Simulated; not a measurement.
**BaP2H4O8: gradients and densities at the nuclei**

Computed with an electronic-structure code (DFT, PBE, plane-wave PAW, default files, scalar-relativistic, as far as a step names no other, unless a step's input says otherwise).

### 1 Starting point

The structure is triclinic, space group P-1 (No. 2). The conventional cell has a = 7.074 Å, b = 7.434 Å, c = 8.278 Å, α = 100.87°, β = 100.23°, γ = 104.52°. Around Ba (site symmetry 1) lie 6 O at 2.61 to 2.95 Å. H (site symmetry 1) has 1 O at 1.07 Å as nearest neighbours. H (site symmetry 1) has 1 O at 1.05 Å as nearest neighbours. H (site symmetry -1) has 2 O at 1.21 Å as nearest neighbours. H (site symmetry 1) has 1 O at 0.98 Å as nearest neighbours. P (site symmetry 1) is surrounded by 4 O at 1.51 to 1.63 Å. P (site symmetry 1) is surrounded by 4 O at 1.50 to 1.66 Å.

Structure file:

```cif
data_structure
_symmetry_space_group_name_H-M 'P 1'
_symmetry_Int_Tables_number 1
_cell_length_a 7.0745
_cell_length_b 7.4340
_cell_length_c 8.2778
_cell_angle_alpha 100.867
_cell_angle_beta 100.233
_cell_angle_gamma 104.515
_cell_volume 402.15
loop_
_atom_site_label
_atom_site_type_symbol
_atom_site_fract_x
_atom_site_fract_y
_atom_site_fract_z
_atom_site_occupancy
Ba1 Ba 0.72659 0.75749 0.87167 1
Ba2 Ba 0.27341 0.24251 0.12833 1
H1 H 0.94042 0.37765 0.67837 1
H2 H 0.05958 0.62235 0.32163 1
H3 H 0.40920 0.12780 0.75125 1
H4 H 0.59080 0.87220 0.24875 1
H5 H 0.50000 0.50000 0.50000 1
H6 H 0.00000 0.50000 0.50000 1
H7 H 0.74306 0.46642 0.11360 1
H8 H 0.25694 0.53358 0.88640 1
P1 P 0.73122 0.24143 0.88648 1
P2 P 0.26878 0.75857 0.11352 1
P3 P 0.76818 0.68331 0.41321 1
P4 P 0.23182 0.31669 0.58679 1
O1 O 0.64409 0.35713 0.02953 1
O2 O 0.35591 0.64287 0.97047 1
O3 O 0.87837 0.14846 0.96549 1
O4 O 0.12163 0.85154 0.03451 1
O5 O 0.81202 0.38721 0.78920 1
O6 O 0.18799 0.61279 0.21080 1
O7 O 0.53367 0.07748 0.78568 1
O8 O 0.46633 0.92252 0.21432 1
O9 O 0.74800 0.76911 0.25926 1
O10 O 0.25200 0.23089 0.74074 1
O11 O 0.58583 0.50083 0.38598 1
O12 O 0.41417 0.49917 0.61402 1
O13 O 0.95541 0.58871 0.39885 1
O14 O 0.04459 0.41129 0.60115 1
O15 O 0.18514 0.18959 0.41169 1
O16 O 0.81486 0.81041 0.58830 1
```

### 2 First run, atoms as given

File input.yaml:

```yaml
crystal:
  lattice:
    - [7.074493, 0.0, 0.0]
    - [-1.86326, 7.196735, 0.0]
    - [-1.470511, -1.992738, 7.898694]
  atoms:
    - { symbol: Ba, position: [0.726587, 0.757494, 0.871666] }
    - { symbol: Ba, position: [0.273413, 0.242506, 0.128334] }
    - { symbol: H, position: [0.940416, 0.377648, 0.678372] }
    - { symbol: H, position: [0.059584, 0.622352, 0.321628] }
    - { symbol: H, position: [0.409204, 0.127796, 0.751246] }
    - { symbol: H, position: [0.590796, 0.872204, 0.248754] }
    - { symbol: H, position: [0.5, 0.5, 0.5] }
    - { symbol: H, position: [0.0, 0.5, 0.5] }
    - { symbol: H, position: [0.74306, 0.466422, 0.113597] }
    - { symbol: H, position: [0.25694, 0.533578, 0.886403] }
    - { symbol: P, position: [0.731223, 0.241426, 0.886477] }
    - { symbol: P, position: [0.268777, 0.758574, 0.113523] }
    - { symbol: P, position: [0.768179, 0.68331, 0.413215] }
    - { symbol: P, position: [0.231821, 0.31669, 0.586785] }
    - { symbol: O, position: [0.644086, 0.357132, 0.029527] }
    - { symbol: O, position: [0.355914, 0.642868, 0.970473] }
    - { symbol: O, position: [0.878369, 0.148457, 0.965494] }
    - { symbol: O, position: [0.121631, 0.851543, 0.034506] }
    - { symbol: O, position: [0.812015, 0.387207, 0.789199] }
    - { symbol: O, position: [0.187985, 0.612793, 0.210801] }
    - { symbol: O, position: [0.533673, 0.077477, 0.785675] }
    - { symbol: O, position: [0.466327, 0.922523, 0.214325] }
    - { symbol: O, position: [0.747996, 0.769115, 0.259256] }
    - { symbol: O, position: [0.252004, 0.230885, 0.740744] }
    - { symbol: O, position: [0.585833, 0.500828, 0.385976] }
    - { symbol: O, position: [0.414167, 0.499172, 0.614024] }
    - { symbol: O, position: [0.955408, 0.588714, 0.398845] }
    - { symbol: O, position: [0.044592, 0.411286, 0.601155] }
    - { symbol: O, position: [0.185144, 0.189585, 0.411695] }
    - { symbol: O, position: [0.814856, 0.810415, 0.588305] }
kpoints:
  mp_grid: { grid: [4, 4, 3] }
scf:
  occupations: { method: fermi_dirac, width: 0.02 }
hamiltonian:
  xc: pbe
  pseudopotentials: { kind: paw }
output:
  forces: true
  stress: true
  populations: true
  efg:
    quadrupole_moments_barn: { Ba: 0.236, H: 0.00285783, O: -0.02558 }
    contact_densities: true
  write_density: true
  write_potential: true
  elf: true
  volumetric_format: npy
```

Started as:

```console
> dft run input.yaml --threads 1 --pin off --max-ram 3072MiB --backend cpu --events-out ev --progress --plain --runs-dir out
```

Q: Estimate wall time and peak memory on 1 thread of an x86-64 CPU, shared host.

About 98 s, with a peak of 1.3 GiB.
